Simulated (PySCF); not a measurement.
# C14H16: NMR shifts at several levels of theory, part 2 of 2

PySCF 2.14.0. Atoms count from 0. Earlier steps stand in the parts before.

### Step 6. Shielding tensors: KT2/pcSseg-1

Job settings and geometry (Å):

```
{"job": {"kind": "nmr", "xc": "KT2", "basis": "pcSseg-1", "pop": false}, "charge": 0, "multiplicity": 1}
C     -1.277513    -2.461284    -0.572756
C     -1.535407    -0.998568    -0.552120
C     -2.355491    -0.272708    -1.342101
C     -2.274045     1.140587    -0.978816
C     -1.402153     1.304117     0.039433
C     -0.986645     2.559664     0.715878
C     -0.852795    -0.060404     0.435249
C     -1.302327    -0.400277     1.859933
C      0.659491    -0.099371     0.241000
C      1.553040    -0.422180     1.264342
C      2.930445    -0.445436     1.030046
C      3.434326    -0.145757    -0.231031
C      2.549511     0.178971    -1.261959
C      1.179880     0.201176    -1.026655
H     -1.561254    -2.938972     0.381055
H     -0.204686    -2.671527    -0.722553
H     -1.841349    -2.954696    -1.376823
H     -2.986013    -0.675862    -2.137723
H     -2.835402     1.941775    -1.464681
H     -1.242166     2.548759     1.789679
H      0.106332     2.698520     0.654487
H     -1.471603     3.436122     0.263612
H     -2.399229    -0.350093     1.919279
H     -0.988775    -1.414444     2.150367
H     -0.885693     0.306960     2.593093
H      1.182258    -0.660892     2.262392
H      3.611204    -0.701093     1.845918
H      4.511348    -0.163964    -0.413914
H      2.932409     0.416582    -2.257662
H      0.486552     0.454905    -1.833048
```

With the program's defaults for keys left out, this is: GIAO KT2/pcSseg-1 NMR shielding, non-relativistic, gas phase.

Output:

```text
coarse grid: 25128 points
cycle   1  E = -552.6938402178  dE =  1.695e+00  |g| = 6.826e-01  |ddm| = 5.547e+00
cycle   2  E = -552.5855876794  dE =  1.083e-01  |g| = 9.281e-01  |ddm| = 2.016e+00
cycle   3  E = -552.8292922135  dE = -2.437e-01  |g| = 1.114e-01  |ddm| = 1.406e+00
cycle   4  E = -552.8310514978  dE = -1.759e-03  |g| = 7.838e-02  |ddm| = 2.691e-01
cycle   5  E = -552.8326777195  dE = -1.626e-03  |g| = 1.608e-02  |ddm| = 9.386e-02
cycle   6  E = -552.8327313227  dE = -5.360e-05  |g| = 8.096e-03  |ddm| = 2.946e-02
cycle   7  E = -552.8327470041  dE = -1.568e-05  |g| = 2.837e-03  |ddm| = 1.201e-02
cycle   8  E = -552.8327493162  dE = -2.312e-06  |g| = 5.870e-04  |ddm| = 3.689e-03
final grid: 242864 points
cycle   9  E = -552.8315087947  dE = -4.817e-04  |g| = 1.763e-02  |ddm| = 1.948e-01
cycle  10  E = -552.8314092134  dE =  9.958e-05  |g| = 2.532e-02  |ddm| = 5.406e-02
cycle  11  E = -552.8315757587  dE = -1.665e-04  |g| = 7.825e-03  |ddm| = 4.484e-02
cycle  12  E = -552.8315923097  dE = -1.655e-05  |g| = 1.432e-03  |ddm| = 1.054e-02
cycle  13  E = -552.8315928168  dE = -5.071e-07  |g| = 4.289e-04  |ddm| = 2.440e-03
cycle  14  E = -552.8315928603  dE = -4.352e-08  |g| = 1.332e-04  |ddm| = 6.360e-04
cycle  15  E = -552.8315928646  dE = -4.258e-09  |g| = 4.624e-05  |ddm| = 1.841e-04
cycle  16  E = -552.8315928651  dE = -5.550e-10  |g| = 1.494e-05  |ddm| = 6.829e-05
converged SCF energy = -552.8315928651

GIAO shielding tensors (ppm)
atom      isotropic    diamagn.    paramagn.     s11        s22        s33       span
  0 C      167.707     247.485     -79.778    155.745    163.744    183.633     27.888
  1 C       26.373     264.121    -237.748    -73.580     18.270    134.429    208.010
  2 C       59.714     253.405    -193.691    -19.065     69.803    128.404    147.468
  3 C       59.592     253.431    -193.839    -19.326     69.732    128.371    147.696
  4 C       26.430     264.132    -237.702    -73.385     18.198    134.477    207.862
  5 C      167.693     247.495     -79.802    155.731    163.701    183.647     27.916
  6 C      121.670     248.426    -126.755    107.450    125.094    132.467     25.017
  7 C      162.858     248.121     -85.263    154.747    154.990    178.837     24.091
  8 C       47.383     258.629    -211.247    -41.205     16.172    167.181    208.386
  9 C       63.176     252.799    -189.623    -39.270     55.585    173.212    212.482
 10 C       59.919     253.945    -194.027    -40.801     51.174    169.383    210.185
 11 C       61.703     255.522    -193.819    -36.881     50.866    171.123    208.004
 12 C       59.760     254.296    -194.536    -41.564     51.310    169.534    211.099
 13 C       60.795     254.255    -193.461    -38.157     50.832    169.710    207.867
 14 H       29.328      29.039       0.290     24.279     28.552     35.154     10.875
 15 H       29.609      31.457      -1.848     24.349     31.245     33.234      8.885
 16 H       29.285      27.890       1.395     24.698     27.475     35.682     10.983
 17 H       25.129      33.453      -8.324     23.384     24.095     27.908      4.524
 18 H       25.121      33.459      -8.338     23.384     24.081     27.898      4.513
 19 H       29.324      29.030       0.294     24.263     28.554     35.155     10.892
 20 H       29.595      31.456      -1.861     24.349     31.206     33.230      8.882
 21 H       29.279      27.890       1.390     24.699     27.468     35.671     10.972
 22 H       30.786      31.152      -0.366     26.212     28.288     37.857     11.645
 23 H       29.480      32.795      -3.314     26.521     27.027     34.894      8.373
 24 H       29.487      32.787      -3.299     26.499     27.059     34.903      8.404
 25 H       24.066      35.714     -11.648     19.958     22.083     30.157     10.199
 26 H       24.059      29.362      -5.303     20.649     24.636     26.892      6.243
 27 H       24.198      28.638      -4.440     20.949     25.754     25.891      4.943
 28 H       24.243      30.714      -6.471     20.619     24.716     27.394      6.775
 29 H       24.741      35.976     -11.235     19.329     22.393     32.501     13.172
```

It took 1.9 min on 8 threads of AMD EPYC (Zen 3), shared host.

In short: δ C1 156.8, C8 135.8, C2 123.6, C10 123.4, H26 7.03, H27 6.98 ppm (means over like atoms).

### Step 7. NMR shieldings: HF/pcSseg-1

Settings changed since step 6:

```diff
@@ -1,2 +1,2 @@
-{"job": {"kind": "nmr", "xc": "KT2", "basis": "pcSseg-1", "pop": false}, "charge": 0, "multiplicity": 1}
+{"job": {"kind": "nmr", "xc": "HF", "basis": "pcSseg-1", "pop": false}, "charge": 0, "multiplicity": 1}
 C     -1.277513    -2.461284    -0.572756
```

Level: GIAO HF/pcSseg-1 NMR shielding, non-relativistic, gas phase.

Output:

```text
final grid: 242864 points
cycle   1  E = -539.1849636092  dE =  4.124e+00  |g| = 6.268e-01  |ddm| = 5.218e+00
cycle   2  E = -539.3293355100  dE = -1.444e-01  |g| = 1.968e-01  |ddm| = 1.090e+00
cycle   3  E = -539.3403244162  dE = -1.099e-02  |g| = 1.152e-01  |ddm| = 4.901e-01
cycle   4  E = -539.3439634671  dE = -3.639e-03  |g| = 2.177e-02  |ddm| = 1.823e-01
cycle   5  E = -539.3441061019  dE = -1.426e-04  |g| = 5.159e-03  |ddm| = 2.939e-02
cycle   6  E = -539.3441212383  dE = -1.514e-05  |g| = 1.697e-03  |ddm| = 1.035e-02
cycle   7  E = -539.3441234732  dE = -2.235e-06  |g| = 6.538e-04  |ddm| = 4.441e-03
cycle   8  E = -539.3441237892  dE = -3.160e-07  |g| = 2.324e-04  |ddm| = 1.706e-03
cycle   9  E = -539.3441238391  dE = -4.990e-08  |g| = 8.180e-05  |ddm| = 6.841e-04
cycle  10  E = -539.3441238468  dE = -7.676e-09  |g| = 4.491e-05  |ddm| = 2.070e-04
cycle  11  E = -539.3441238496  dE = -2.798e-09  |g| = 1.889e-05  |ddm| = 1.396e-04
cycle  12  E = -539.3441238502  dE = -5.932e-10  |g| = 6.769e-06  |ddm| = 7.746e-05
converged SCF energy = -539.3441238502

GIAO shielding tensors (ppm)
atom      isotropic    diamagn.    paramagn.     s11        s22        s33       span
  0 C      177.363     239.874     -62.511    168.701    173.202    190.187     21.486
  1 C       24.117     265.126    -241.010   -107.049     26.820    152.580    259.629
  2 C       58.254     257.617    -199.363    -54.341     86.956    142.148    196.489
  3 C       58.130     257.645    -199.516    -54.604     86.884    142.109    196.713
  4 C       24.163     265.139    -240.975   -106.936     26.806    152.620    259.555
  5 C      177.348     239.876     -62.528    168.680    173.168    190.195     21.515
  6 C      138.425     238.730    -100.304    128.170    138.180    148.927     20.757
  7 C      171.511     244.762     -73.250    162.617    167.489    184.427     21.810
  8 C       42.435     262.127    -219.692    -67.744      9.206    185.842    253.585
  9 C       57.736     252.041    -194.305    -62.279     50.431    185.058    247.337
 10 C       55.105     255.739    -200.633    -64.641     46.685    183.272    247.913
 11 C       57.279     256.868    -199.589    -58.911     46.454    184.293    243.204
 12 C       54.689     255.744    -201.055    -66.006     46.510    183.563    249.569
 13 C       54.916     251.909    -196.993    -63.074     44.076    183.746    246.820
 14 H       30.035      28.880       1.155     24.509     29.158     36.438     11.929
 15 H       30.423      29.326       1.097     24.622     32.296     34.350      9.728
 16 H       29.726      28.697       1.029     24.455     27.623     37.101     12.647
 17 H       25.489      34.036      -8.546     23.055     23.796     29.617      6.562
 18 H       25.482      34.041      -8.560     23.055     23.783     29.606      6.551
 19 H       30.030      28.868       1.162     24.493     29.159     36.439     11.946
 20 H       30.408      29.322       1.086     24.624     32.259     34.342      9.718
 21 H       29.720      28.698       1.022     24.455     27.616     37.089     12.634
 22 H       31.205      31.685      -0.480     26.063     28.662     38.890     12.827
 23 H       30.022      32.624      -2.601     26.690     27.278     36.099      9.409
 24 H       30.029      32.612      -2.583     26.684     27.296     36.107      9.423
 25 H       24.251      34.519     -10.268     19.233     22.564     30.957     11.725
 26 H       24.197      29.513      -5.316     20.131     25.172     27.288      7.157
 27 H       24.358      28.727      -4.369     20.414     26.316     26.344      5.931
 28 H       24.360      30.700      -6.339     20.142     25.072     27.866      7.725
 29 H       24.866      34.316      -9.451     18.986     22.567     33.044     14.057
```

It took 91 s on 8 threads of AMD EPYC (Zen 3), shared host.

This run: δ C1 166.7, C8 148.4, C10 136.0, C9 134.5, H26 7.41, H27 7.33 ppm (means over like atoms).

### Step 8. Run by run: NMR shifts

Shifts (ppm) of some atoms, chosen among heavy atoms and hydrogens apart, means over like atoms, with basis size and wall time:

| run | C8 | C10 | C9 | C11 | C6 | H26 | H25 | functions | time |
| --- | --- | --- | --- | --- | --- | --- | --- | --- | --- |
| PBE0/pcSseg-1 | 146.5 | 133.8 | 132.1 | 131.8 | 61.9 | 7.34 | 7.04 | 318 | 2.7 min |
| PBE/pcSseg-1 | 144.9 | 131.4 | 129.4 | 129.4 | 64.3 | 7.22 | 6.93 | 318 | 2 min |
| wB97X-D/pcSseg-1 | 148.1 | 135.0 | 133.2 | 132.9 | 61.5 | 7.36 | 7.07 | 318 | 3.4 min |
| KT2/pcSseg-1 | 135.8 | 123.4 | 121.2 | 121.5 | 61.5 | 7.03 | 6.78 | 318 | 1.9 min |
| HF/pcSseg-1 | 148.4 | 136.0 | 134.5 | 133.6 | 52.4 | 7.41 | 7.13 | 318 | 91 s |

### Step 9. Results

This closing draws on all 2 parts.

| quantity | value |
| --- | --- |
| point group | Cs |
| rotational constants (main isotopes) | 1.10, 0.57, 0.52 GHz |
| 13C shifts against TMS (PBE0/pcSseg-1, means over atoms taken as alike) | 167.2, 146.5, 133.8, 133.5, 132.1, 131.8, 61.9, 20.3, 15.3 ppm |
| 1H shifts against TMS (PBE0/pcSseg-1, means over atoms taken as alike) | 7.34, 7.28, 7.04, 6.21, 1.70, 1.25 ppm |
| range of the shift of C9 | 121.2 to 134.5 ppm |

Single values in the summary come from the first run of each kind that ended normally (PBE0/pcSseg-1), which need not be the best level. Over 7 steps the energy fell by 0.086 eV; of the close pairs, C2–H17 changed most, 1.076 to 1.092 Å. No frequency check was run at this level, so the end point may be a saddle. NICS(1)zz of -28 ppm above the planar ring from C8 marks a diatropic (aromatic) ring current. In ppm, C9 (with its like atoms) moves most: its shift spreads over 13.3 ppm, from 121.2 (KT2/pcSseg-1) to 134.5 (HF/pcSseg-1). Part of that comes from the computed reference.
